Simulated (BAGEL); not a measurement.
**B2H4Cl2 (SMILES [BH2-]1[Cl+][BH2-][Cl+]1): PBE0/def2-SVP (density fitting with qzvpp-jkfit)**

Aim: the energy change on altering one bond length of B2H4Cl2 at PBE0/def2-SVP (density fitting with qzvpp-jkfit), from 2 runs. 

Program for the calculation: BAGEL 1.2.2.

2 further runs of the same task are left out: 2 that didn't finish. Runs told in other sessions of the task aren't counted.

## (1) The structure to begin with

B2H4Cl2: 8 atoms, total charge 0, spin state singlet. As SMILES, `[BH2-]1[Cl+][BH2-][Cl+]1`. Geometry: relaxed at GFN2-xTB.

Bond lengths: B1–Cl2 1.891 Å, Cl2–B3 1.892 Å, B1–Cl4 1.891 Å, B3–Cl4 1.892 Å, B1–H5 1.178 Å, B1–H6 1.178 Å, B3–H7 1.178 Å, B3–H8 1.178 Å. Some angles: B1–Cl2–B3 86.0°, Cl2–B1–Cl4 94.0°, Cl2–B3–Cl4 94.0°, B1–Cl4–B3 86.0°, Cl2–B1–H5 110.7°, Cl2–B1–H6 110.7°, Cl4–B1–H5 110.8°, Cl4–B1–H6 110.7°, Cl2–B3–H7 110.7°, Cl2–B3–H8 110.7°.

## (2) A single-point energy at PBE0/def2-SVP (density fitting with qzvpp-jkfit)

The input, input.json:

```json
{ "bagel": [

{
  "title": "molecule",
  "basis": "svp",
  "df_basis": "qzvpp-jkfit",
  "angstrom": true,
  "geometry": [
    { "atom": "B", "xyz": [   -0.350670,    1.158840,   -0.443780 ] },
    { "atom": "Cl", "xyz": [   -1.121800,   -0.030220,    0.808250 ] },
    { "atom": "B", "xyz": [    0.351220,   -1.159670,    0.443610 ] },
    { "atom": "Cl", "xyz": [    1.114490,    0.023940,   -0.819690 ] },
    { "atom": "H", "xyz": [   -1.043100,    1.274870,   -1.389840 ] },
    { "atom": "H", "xyz": [    0.012300,    2.145660,    0.087030 ] },
    { "atom": "H", "xyz": [    1.043490,   -1.259540,    1.391870 ] },
    { "atom": "H", "xyz": [   -0.005930,   -2.153880,   -0.077460 ] }
  ]
},
{ "title": "ks", "xc_func": "pbe0", "charge": 0 },
{ "title": "print", "file": "orbitals.molden", "orbitals": true }

]}
```

The run is started by

```console
$ BAGEL_NUM_THREADS=1 BAGEL input.json > input.out
```

What it wrote:

```text
* using 1 threads per process

  ===============================================================
  ===============================================================

  *** Geometry ***

  { "atom" : "B", "xyz" : [     -0.662670,      2.189890,     -0.838623 ] },
  { "atom" : "Cl", "xyz" : [     -2.119895,     -0.057108,      1.527371 ] },
  { "atom" : "B", "xyz" : [      0.663710,     -2.191459,      0.838301 ] },
  { "atom" : "Cl", "xyz" : [      2.106081,      0.045240,     -1.548990 ] },
  { "atom" : "H", "xyz" : [     -1.971173,      2.409155,     -2.626417 ] },
  { "atom" : "H", "xyz" : [      0.023244,      4.054710,      0.164463 ] },
  { "atom" : "H", "xyz" : [      1.971910,     -2.380186,      2.630253 ] },
  { "atom" : "H", "xyz" : [     -0.011206,     -4.070243,     -0.146378 ] },

  Number of auxiliary basis functions:      478

  Since a DF basis is specified, we compute 2- and 3-index integrals:
    o Being stored without compression. Storage requirement is 0.027 GB

  Number of basis functions:       84
  Number of electrons      :       48

    * METHOD: MOLECULE                             0.43

  *** Kohn-Sham DFT ***

    * Removing 16236 points whose weight is below 1.00e-10
    * Grid points: 103012

  === Nuclear Repulsion ===
   196.8636397515

       - DIIS with orbital gradients will be used.

  === KS iteration (pbe0 / svp) ===
      0       -941.94670408          0.09267006           0.81
      1       -939.76048399          0.13335643           0.44
      2       -948.40945021          0.10082472           0.47
      3       -969.81230839          0.05123323           0.45
      4       -971.56806021          0.02346295           0.46
      5       -971.74778152          0.01017784           0.50
      6       -971.79952076          0.00578045           0.45
      7       -971.82408687          0.00134646           0.45
      8       -971.82537026          0.00015168           0.50
      9       -971.82539287          0.00002513           0.46
     10       -971.82539329          0.00001253           0.49
     11       -971.82539341          0.00000206           0.46
     12       -971.82539341          0.00000040           0.50
     13       -971.82539341          0.00000020           0.44
     14       -971.82539341          0.00000009           0.46
     15       -971.82539341          0.00000002           0.43
     16       -971.82539341          0.00000000           0.43
    * SCF iteration converged.

    * Permanent dipole moment:
           (    0.000820,     0.003093,     0.001948) a.u.

    * METHOD: KS                                   9.12

    * METHOD: PRINT                                0.02

  ===============================================================
```

Run time: 9.9 s. Hardware: 1 thread of Intel Xeon Platinum 8259CL at 2.50GHz (Skylake/Cascade Lake), shared host; peak memory 0.42 GiB.

## (3) The distorted shape at the same level

The input, input.json:

```json
{ "bagel": [

{
  "title": "molecule",
  "basis": "svp",
  "df_basis": "qzvpp-jkfit",
  "angstrom": "true",
  "geometry": [
    { "atom": "B", "xyz": [   -0.142969,    1.124036,   -0.160000 ] },
    { "atom": "Cl", "xyz": [   -0.914099,   -0.065024,    1.092030 ] },
    { "atom": "B", "xyz": [    0.558921,   -1.194474,    0.727390 ] },
    { "atom": "Cl", "xyz": [    1.322191,   -0.010864,   -0.535910 ] },
    { "atom": "H", "xyz": [   -1.043100,    1.274870,   -1.389840 ] },
    { "atom": "H", "xyz": [    0.220001,    2.110856,    0.370810 ] },
    { "atom": "H", "xyz": [    1.251191,   -1.294344,    1.675650 ] },
    { "atom": "H", "xyz": [    0.201771,   -2.188684,    0.206320 ] }
  ]
},
{
  "title": "ks",
  "xc_func": "pbe0"
},
{
  "title": "print",
  "file": "orbitals.molden",
  "orbitals": "true"
}

]}
```

The run is started by

```console
$ BAGEL_NUM_THREADS=1 BAGEL input.json > input.out
```

What it wrote:

```text
* using 1 threads per process

  ===============================================================
  ===============================================================

  *** Geometry ***

  { "atom" : "B", "xyz" : [     -0.270172,      2.124120,     -0.302356 ] },
  { "atom" : "Cl", "xyz" : [     -1.727397,     -0.122878,      2.063638 ] },
  { "atom" : "B", "xyz" : [      1.056208,     -2.257229,      1.374568 ] },
  { "atom" : "Cl", "xyz" : [      2.498579,     -0.020530,     -1.012723 ] },
  { "atom" : "H", "xyz" : [     -1.971173,      2.409155,     -2.626417 ] },
  { "atom" : "H", "xyz" : [      0.415742,      3.988940,      0.700729 ] },
  { "atom" : "H", "xyz" : [      2.364408,     -2.445956,      3.166520 ] },
  { "atom" : "H", "xyz" : [      0.381292,     -4.136013,      0.389888 ] },

  Number of auxiliary basis functions:      478

  Since a DF basis is specified, we compute 2- and 3-index integrals:
    o Being stored without compression. Storage requirement is 0.027 GB

  Number of basis functions:       84
  Number of electrons      :       48

    * METHOD: MOLECULE                             0.44

  *** Kohn-Sham DFT ***

    * Removing 15884 points whose weight is below 1.00e-10
    * Grid points: 103364

  === Nuclear Repulsion ===
   195.5732751088

       - DIIS with orbital gradients will be used.

  === KS iteration (pbe0 / svp) ===
      0       -942.01738109          0.09209451           0.84
      1       -939.95111967          0.13023682           0.45
      2       -948.69456892          0.10005004           0.48
      3       -970.08598660          0.04756663           0.46
      4       -971.51513586          0.02395082           0.49
      5       -971.74013932          0.00866685           0.48
      6       -971.77862397          0.00485056           0.53
      7       -971.79486567          0.00201578           0.46
      8       -971.79705554          0.00050503           0.45
      9       -971.79718584          0.00006989           0.45
     10       -971.79718902          0.00002344           0.44
     11       -971.79718943          0.00000390           0.47
     12       -971.79718944          0.00000058           0.50
     13       -971.79718944          0.00000023           0.46
     14       -971.79718944          0.00000012           0.45
     15       -971.79718944          0.00000004           0.44
     16       -971.79718944          0.00000001           0.45
     17       -971.79718944          0.00000000           0.48
    * SCF iteration converged.

    * Permanent dipole moment:
           (   -0.133831,     0.081477,    -0.180343) a.u.

    * METHOD: KS                                   9.75

    * METHOD: PRINT                                0.03

  ===============================================================
```

Run time: 11 s. Hardware: 1 thread of Intel Xeon Platinum 8259CL at 2.50GHz (Skylake/Cascade Lake), shared host; peak memory 0.43 GiB.

## (4) Results

At PBE0/def2-SVP (density fitting with qzvpp-jkfit):

| quantity | value |
| --- | --- |
| first shape: total energy | -971.82539 Eh |
| first shape: dipole moment | 0.01 D |
| first shape: HOMO energy | -8.10 eV |
| first shape: LUMO energy | 0.16 eV |
| first shape: HOMO–LUMO gap | 8.26 eV |
| distorted shape: total energy | -971.79719 Eh |
| distorted shape: dipole moment | 0.61 D |
| distorted shape: HOMO energy | -7.88 eV |
| distorted shape: LUMO energy | 0.06 eV |
| distorted shape: HOMO–LUMO gap | 7.94 eV |
| energy change with the B1–H5 bond stretched from 1.178 to 1.532 Å | 0.767 eV |

What this shows: With the B1–H5 bond stretched from 1.178 to 1.532 Å the energy rises by 0.77 eV (74.0 kJ/mol). The first shape isn't relaxed at this level, so the change isn't measured from a minimum.
